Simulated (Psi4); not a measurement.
# C2F5 (pentafluoroethyl): USVWN5/cc-pVDZ

Aim: the vertical doublet–quartet gap of C2F5 (pentafluoroethyl) at USVWN5/cc-pVDZ, from 2 runs. 

The results are computed with Psi4 1.11.

### 1 The structure to begin with

The species is C2F5 (7 atoms), meant as a doublet with charge 0. SMILES: `F[C](F)C(F)(F)F`. Geometry: relaxed at PBE0-D4/def2-TZVP.

Bond lengths: F1–C2 1.312 Å, C2–F3 1.312 Å, C2–C4 1.514 Å, C4–F5 1.327 Å, C4–F6 1.327 Å, C4–F7 1.338 Å. Angles: F1–C2–F3 112.2°, F1–C2–C4 114.4°, F3–C2–C4 114.4°, C2–C4–F5 109.8°, C2–C4–F6 109.7°, C2–C4–F7 111.6°, F5–C4–F6 109.4°, F5–C4–F7 108.1°, F6–C4–F7 108.1°.

### 2 Energy and forces at USVWN5/cc-pVDZ

Contents of c2f5.dat:

```
memory 2200 MB

molecule molecule1 {
  0 2
  F      1.561030    -0.846020     0.512950
  C      0.322010    -0.468420     0.723150
  F     -0.464130    -1.481230     1.002660
  C     -0.228340     0.480800    -0.320510
  F      0.577960     1.527090    -0.444820
  F     -1.434800     0.896110     0.043240
  F     -0.333720    -0.108340    -1.516660
  symmetry c1
}

set {
  basis cc-pVDZ
  reference uks
  puream true
  e_convergence 1e-09
  d_convergence 1e-08
  scf_type pk
  dft_radial_points 99
  dft_spherical_points 590
  maxiter 100
}

E, wfn = gradient('scf', dft_functional={"name": "SVWN5", "x_functionals": {"LDA_X": {}}, "c_functionals": {"LDA_C_VWN": {}}}, return_wfn=True)
oeprop(wfn, 'QUADRUPOLE', 'WIBERG_LOWDIN_INDICES', 'MULLIKEN_CHARGES')
print_variables()
```

Run with:

```bash
$ psi4 c2f5.dat c2f5.out -n 1
```

c2f5.out:

```text
Psi4 1.11 release

gradient() will perform analytic gradient computation.

   => Loading Basis Set <=

    Name: CC-PVDZ
    Role: ORBITAL
    Keyword: BASIS

         ---------------------------------------------------------
                                   SCF
                              UKS Reference
                        1 Threads,   2098 MiB Core
         ---------------------------------------------------------

  ==> Geometry <==

    Molecular point group: c1
    Full point group: C1

    Geometry (in Angstrom), charge = 0, multiplicity = 2:

       Center              X                  Y                   Z               Mass
    ------------   -----------------  -----------------  -----------------  -----------------
         F            1.566537516078    -0.845290285367     0.536629295171    18.998403162730
         C            0.327517516078    -0.467690285367     0.746829295171    12.000000000000
         F           -0.458622483922    -1.480500285367     1.026339295171    18.998403162730
         C           -0.222832483922     0.481529714633    -0.296830704829    12.000000000000
         F            0.583467516078     1.527819714633    -0.421140704829    18.998403162730
         F           -1.429292483922     0.896839714633     0.066919295171    18.998403162730
         F           -0.328212483922    -0.107610285367    -1.492980704829    18.998403162730

  Running in c1 symmetry.

  Rotational constants: A =      0.12591  B =      0.08037  C =      0.06610 [cm^-1]
  Rotational constants: A =   3774.72703  B =   2409.58098  C =   1981.50833 [MHz]
  Nuclear repulsion =  346.112002362467138

  Charge       = 0
  Multiplicity = 2
  Electrons    = 57
  Nalpha       = 29
  Nbeta        = 28

  ==> Algorithm <==

  SCF Algorithm Type is PK.
  DIIS enabled.
  MOM disabled.
  Fractional occupation disabled.
  Guess Type is SAD.
  Energy threshold   = 1.00e-09
  Density threshold  = 1.00e-08
  Integral threshold = 1.00e-12

  ==> Primary Basis <==

  Basis Set: CC-PVDZ
    Blend: CC-PVDZ
    Number of shells: 42
    Number of basis functions: 98
    Number of Cartesian functions: 105
    Spherical Harmonics?: true
    Max angular momentum: 2

  ==> DFT Potential <==

   => LibXC <=

    Version 7.1.2

   => Composite Functional: SVWN5 <=

    Slater exchange
    Vosko, Wilk & Nusair (VWN5)

    Deriv               =              1
    GGA                 =          FALSE
    Meta                =          FALSE

    Exchange Hybrid     =          FALSE
    MP2 Hybrid          =          FALSE

   => Exchange Functionals <=

    1.0000         XC_LDA_X

   => Correlation Functionals <=

    1.0000     XC_LDA_C_VWN

   => LibXC Density Thresholds  <==

    XC_LDA_C_VWN:  1.00E-15
    XC_LDA_X:  1.00E-15

   => Molecular Quadrature <=

    Radial Scheme          =       TREUTLER
    Pruning Scheme         =           NONE
    Nuclear Scheme         =       TREUTLER

    Blocking Scheme        =         OCTREE
    BS radius alpha        =              1
    Pruning alpha          =              1
    Radial Points          =             99
    Spherical Points       =            590
    Total Points           =         386871
    Total Blocks           =           2846
    Max Points             =            256
    Max Functions          =             98
    Weights Tolerance      =       1.00E-15

  ==> Integral Setup <==

  Using in-core PK algorithm.
   Calculation information:
      Number of atoms:                   7
      Number of AO shells:              42
      Number of primitives:            154
      Number of atomic orbitals:       105
      Number of basis functions:        98

      Integral cutoff                 1.00e-12
      Number of threads:                 1

  Performing in-core PK
  Using 23537052 doubles for integral storage.
  We computed 359061 shell quartets total.
  Whereas there are 408156 unique shell quartets.

  ==> DiskJK: Disk-Based J/K Matrices <==

    J tasked:                  Yes
    K tasked:                   No
    wK tasked:                  No
    Memory [MiB]:             1362
    Schwarz Cutoff:          1E-12

  Cached 100.0% of DFT collocation blocks in 0.206 [GiB].

  Minimum eigenvalue in the overlap matrix is 4.2771882352E-03.
  Reciprocal condition number of the overlap matrix is 1.0779371707E-03.
    Using symmetric orthogonalization.

  ==> Pre-Iterations <==

  SCF Guess: Superposition of Atomic Densities via on-the-fly atomic UHF (no occupation information).

   -------------------------
    Irrep   Nso     Nmo
   -------------------------
     A         98      98
   -------------------------
    Total      98      98
   -------------------------

  ==> Iterations <==

                        Total Energy        Delta E     RMS |[F,P]|

   @UKS iter SAD:  -571.54911893489407   -5.71549e+02   0.00000e+00
   @UKS iter   1:  -571.49600096274958    5.31180e-02   4.23197e-03 ADIIS/DIIS
   @UKS iter   2:  -571.48588029074267    1.01207e-02   4.93022e-03 ADIIS/DIIS
   @UKS iter   3:  -571.55168268231171   -6.58024e-02   1.15499e-03 ADIIS/DIIS
   @UKS iter   4:  -571.55640983507703   -4.72715e-03   1.88364e-04 ADIIS/DIIS
   @UKS iter   5:  -571.55650520781842   -9.53727e-05   9.42757e-05 DIIS
   @UKS iter   6:  -571.55653240690833   -2.71991e-05   2.08399e-05 DIIS
   @UKS iter   7:  -571.55653395522450   -1.54832e-06   4.35107e-06 DIIS
   @UKS iter   8:  -571.55653400477604   -4.95515e-08   2.84022e-06 DIIS
   @UKS iter   9:  -571.55653402926237   -2.44863e-08   9.64926e-07 DIIS
   @UKS iter  10:  -571.55653403201825   -2.75588e-09   2.65596e-07 DIIS
   @UKS iter  11:  -571.55653403229780   -2.79556e-10   4.41431e-08 DIIS
   @UKS iter  12:  -571.55653403230656   -8.75389e-12   7.94308e-09 DIIS
  Energy and wave function converged.
[... 8 lines left out ...]
   @Spin Contamination Metric:   1.227685355E-03
   @S^2 Expected:                7.500000000E-01
   @S^2 Observed:                7.512276854E-01
   @S   Expected:                5.000000000E-01
   @S   Observed:                5.000000000E-01
[... 38 lines left out ...]
    Final Occupation by Irrep:
[... 6 lines left out ...]
  @UKS Final Energy:  -571.55653403230656
[... 3 lines left out ...]
    Nuclear Repulsion Energy =            346.1120023624671376
    One-Electron Energy =               -1486.2564612817186571
    Two-Electron Energy =                 627.8766826583272405
    DFT Exchange-Correlation Energy =     -59.2887577713823006
    Empirical Dispersion Energy =           0.0000000000000000
    VV10 Nonlocal Energy =                  0.0000000000000000
    Total Energy =                       -571.5565340323065584
[... 23 lines left out ...]
 Dipole X            :         -0.0057633            0.0623769            0.0566136
 Dipole Y            :         -0.1054250            0.0082463           -0.0971788
 Dipole Z            :         -0.1608972            0.2681329            0.1072357
[... 94 lines left out ...]
    Weights Tolerance      =       1.00E-15
[... 24 lines left out ...]
 Dipole X            :         -0.0057633            0.0623769            0.0566136
 Dipole Y            :         -0.1054250            0.0082463           -0.0971788
 Dipole Z            :         -0.1608972            0.2681329            0.1072357
[... 2 lines left out ...]
 L = 2.  Multiply by 1.3450342976 to convert [e a0^2] to [Debye ang]
 Quadrupole XX       :       -195.6312201          169.0549754          -26.5762447
 Quadrupole XY       :         37.7180799          -37.7297420           -0.0116621
 Quadrupole XZ       :        -23.3131898           23.3254800            0.0122902
[... 5 lines of this table left out ...]
 Traceless ZZ        :         34.9785018          -34.8335633            0.1449385

 ------------------------------------------------------------------------------------
  Mulliken Charges: (a.u.)
   Center  Symbol    Alpha    Beta     Spin     Total
       1     F     4.57560  4.48633  0.08927 -0.06192
       2     C     3.32917  2.56266  0.76650  0.10817
       3     F     4.57560  4.48633  0.08927 -0.06193
       4     C     2.86634  2.84449  0.02186  0.28917
       5     F     4.54438  4.54366  0.00073 -0.08804
       6     F     4.54440  4.54367  0.00073 -0.08807
       7     F     4.56451  4.53287  0.03164 -0.09737

   Total alpha = 29.00000, Total beta = 28.00000, Total charge = -0.00000

  Wiberg Bond Indices using Orthogonal Lowdin Orbitals:

  Total Bond Index:
  Irrep: 1 Size: 7 x 7

                 1                   2                   3                   4                   5

    1     0.00000000000000     1.65206680566342     0.08806725691975     0.07743713808847     0.00641407278262
    2     1.65206680566342     0.00000000000000     1.65203565727896     1.13606119992836     0.08519078093109
    3     0.08806725691975     1.65203565727896     0.00000000000000     0.07746448216353     0.01252082846546
    4     0.07743713808847     1.13606119992836     0.07746448216353     0.00000000000000     1.54840379343474
    5     0.00641407278262     0.08519078093109     0.01252082846546     1.54840379343474     0.00000000000000
    6     0.01252246906525     0.08523808303243     0.00642280919445     1.54831544300055     0.06824945731882
    7     0.00962524090143     0.09195544959817     0.00962877581621     1.52445539575564     0.06988538124136

                 6                   7

    1     0.01252246906525     0.00962524090143
    2     0.08523808303243     0.09195544959817
    3     0.00642280919445     0.00962877581621
    4     1.54831544300055     1.52445539575564
    5     0.06824945731882     0.06988538124136
    6     0.00000000000000     0.06988703206220
    7     0.06988703206220     0.00000000000000

  Alpha Contribution:
  Irrep: 1 Size: 7 x 7

                 1                   2                   3                   4                   5

    1     0.00000000000000     0.76903139887247     0.03365035518706     0.03982945109076     0.00285850015687
    2     0.76903139887247     0.00000000000000     0.76901852328808     0.62046568128747     0.04462863718491
    3     0.03365035518706     0.76901852328808     0.00000000000000     0.03984404681906     0.00632140079246
    4     0.03982945109076     0.62046568128747     0.03984404681906     0.00000000000000     0.77193697893127
    5     0.00285850015687     0.04462863718491     0.00632140079246     0.77193697893127     0.00000000000000
    6     0.00632209344401     0.04465440787995     0.00286184437127     0.77188802478647     0.03361104520274
    7     0.00254666680518     0.04393104059077     0.00254776450922     0.75329243291333     0.03389014834846

                 6                   7

    1     0.00632209344401     0.00254666680518
    2     0.04465440787995     0.04393104059077
    3     0.00286184437127     0.00254776450922
    4     0.77188802478647     0.75329243291333
    5     0.03361104520274     0.03389014834846
    6     0.00000000000000     0.03389076367032
    7     0.03389076367032     0.00000000000000

  Beta Contribution:
  Irrep: 1 Size: 7 x 7

                 1                   2                   3                   4                   5

    1     0.00000000000000     0.88303540679095     0.05441690173269     0.03760768699771     0.00355557262576
    2     0.88303540679095     0.00000000000000     0.88301713399088     0.51559551864089     0.04056214374618
    3     0.05441690173269     0.88301713399088     0.00000000000000     0.03762043534447     0.00619942767300
    4     0.03760768699771     0.51559551864089     0.03762043534447     0.00000000000000     0.77646681450347
    5     0.00355557262576     0.04056214374618     0.00619942767300     0.77646681450347     0.00000000000000
    6     0.00620037562124     0.04058367515247     0.00356096482318     0.77642741821408     0.03463841211608
    7     0.00707857409625     0.04802440900740     0.00708101130700     0.77116296284231     0.03599523289291

                 6                   7

    1     0.00620037562124     0.00707857409625
    2     0.04058367515247     0.04802440900740
    3     0.00356096482318     0.00708101130700
    4     0.77642741821408     0.77116296284231
    5     0.03463841211608     0.03599523289291
    6     0.00000000000000     0.03599626839188
    7     0.03599626839188     0.00000000000000

  Atomic Valences:

 #  #
 Irrep: 1
      1:    1.846132983420940
      2:    4.702547976432429
      3:    1.846139809838371
      4:    5.912137452371289
      5:    1.790664314174103
      6:    1.790635293673694
      7:    1.775437275375009

  Variable Map:
  ----------------------------------------------------------------------------
  "CURRENT ENERGY"              =>    -571.556534032307
  "CURRENT REFERENCE ENERGY"    =>    -571.556534032307
  "DD SOLVATION ENERGY"         =>       0.000000000000
  "DFT FUNCTIONAL TOTAL ENERGY" =>    -571.556534032307
  "DFT TOTAL ENERGY"            =>    -571.556534032307
  "DFT VV10 ENERGY"             =>       0.000000000000
  "DFT XC ENERGY"               =>     -59.288757771382
  "GRID ELECTRONS ALPHA"        =>      29.000000041824
  "GRID ELECTRONS BETA"         =>      27.999999997143
  "GRID ELECTRONS TOTAL"        =>      57.000000038967
  "NUCLEAR REPULSION ENERGY"    =>     346.112002362467
  "ONE-ELECTRON ENERGY"         =>   -1486.256461281719
  "PCM POLARIZATION ENERGY"     =>       0.000000000000
  "PE ENERGY"                   =>       0.000000000000
  "SCF ITERATION ENERGY"        =>    -571.556534032307
  "SCF ITERATIONS"              =>      12.000000000000
  "SCF TOTAL ENERGY"            =>    -571.556534032307
  "TWO-ELECTRON ENERGY"         =>     627.876682658327
  "XC GRID RADIAL POINTS"       =>      99.000000000000
  "XC GRID SPHERICAL POINTS"    =>     590.000000000000
  "XC GRID TOTAL POINTS"        =>  386871.000000000000

  Array Variable Map:
  ----------------------------------------------------------------------------
  "CURRENT DIPOLE"              =>       0.056613586961 ... 0.107235723772 1 by 3
  "CURRENT GRADIENT"            =>      -0.005896075867 ... 0.005254505750 7 by 3
  "DFT TOTAL GRADIENT"          =>      -0.005896075867 ... 0.005254505750 7 by 3
  "DIPOLE"                      =>       0.056613586961 ... 0.107235723772 1 by 3
  "QUADRUPOLE"                  =>     -26.576244685130 ... -26.263617619968 1 by 6
  "SCF DIPOLE"                  =>       0.056613586961 ... 0.107235723772 1 by 3
  "SCF TOTAL ENERGIES"          =>    -571.549118934894 ... -571.556534032307 1 by 13
  "SCF TOTAL GRADIENT"          =>      -0.005896075867 ... 0.005254505750 7 by 3

    Psi4 run time: 0:00:23.18
```

It took 24 s on 1 thread of Intel Xeon 6975P-C (Granite Rapids), shared host; peak memory 0.65 GiB.

[end of part 1 of 2]
